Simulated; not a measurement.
**CaMn2As2 (P-3m1): which magnetic order lies lowest**

Program: an electronic-structure code. Level of theory: DFT PBE, scalar-relativistic, plane waves, PAW. These are calculated values, not measurements.

### 1 Starting point

It takes space group P-3m1 (No. 164, trigonal). The conventional cell has a = 4.011 Å, b = 4.011 Å, c = 6.979 Å, α = 90.00°, β = 90.00°, γ = 120.00°. Ca (site symmetry -3m) has 6 As at 2.98 Å as nearest neighbours. Mn (site symmetry 3m) has 4 As at 2.42 to 2.45 Å as nearest neighbours. As (site symmetry 3m) has 4 Mn at 2.42 to 2.45 Å and 3 Ca at 2.98 Å as nearest neighbours.

Coordinates:

```cif
data_structure
_symmetry_space_group_name_H-M 'P 1'
_symmetry_Int_Tables_number 1
_cell_length_a 4.0107
_cell_length_b 4.0107
_cell_length_c 6.9793
_cell_angle_alpha 90.000
_cell_angle_beta 90.000
_cell_angle_gamma 120.000
_cell_volume 97.22
loop_
_atom_site_label
_atom_site_type_symbol
_atom_site_fract_x
_atom_site_fract_y
_atom_site_fract_z
_atom_site_occupancy
Ca1 Ca 0.00000 0.00000 0.00000 1
Mn1 Mn 0.33333 0.66667 0.61625 1
Mn2 Mn 0.66667 0.33333 0.38375 1
As1 As 0.66667 0.33333 0.73040 1
As2 As 0.33333 0.66667 0.26960 1
```

This cell comes from an earlier session at PBE: 19.445 Å³/atom at 0.02 GPa, on a 6×6×4 mesh.

### 2 Antiferromagnetic, in the primitive chemical cell

Contents of input.yaml:

```yaml
crystal:
  lattice:
    - [4.0106593123, 0.0, 0.0]
    - [-2.0053296562, 3.4733328504, 0.0]
    - [0.0, 0.0, 6.979255729]
  atoms:
    - { symbol: Ca, position: [0.0, 0.0, 0.0] }
    - { symbol: Mn, position: [0.3333333333, 0.6666666667, 0.6162540928], spin: 3.5 }
    - { symbol: Mn, position: [0.6666666667, 0.3333333333, 0.3837459072], spin: -3.5 }
    - { symbol: As, position: [0.6666666667, 0.3333333333, 0.7304048453] }
    - { symbol: As, position: [0.3333333333, 0.6666666667, 0.2695951547] }
basis:
  ecutwfc: 300
  ecutrho_ratio: 4
kpoints:
  mp_grid: { grid: [6, 6, 4] }
hamiltonian:
  xc: pbe
scf:
  occupations: { method: gaussian, width: 0.05 }
  lower_state_search: "off"
output:
  forces: true
  stress: true
  eigenvalues: true
  populations: true
magnetization:
  spin_polarized: true
```

Command:

```bash
$ dft run input.yaml --threads 1 --pin off --max-ram 2560MiB --backend cpu --events-out ev --progress --plain --runs-dir out
```

**Question.** How long does this run take on 1 thread of AMD EPYC (Zen 3), shared host, and how much memory does it need?

About 49 s, with a peak of 0.42 GiB.
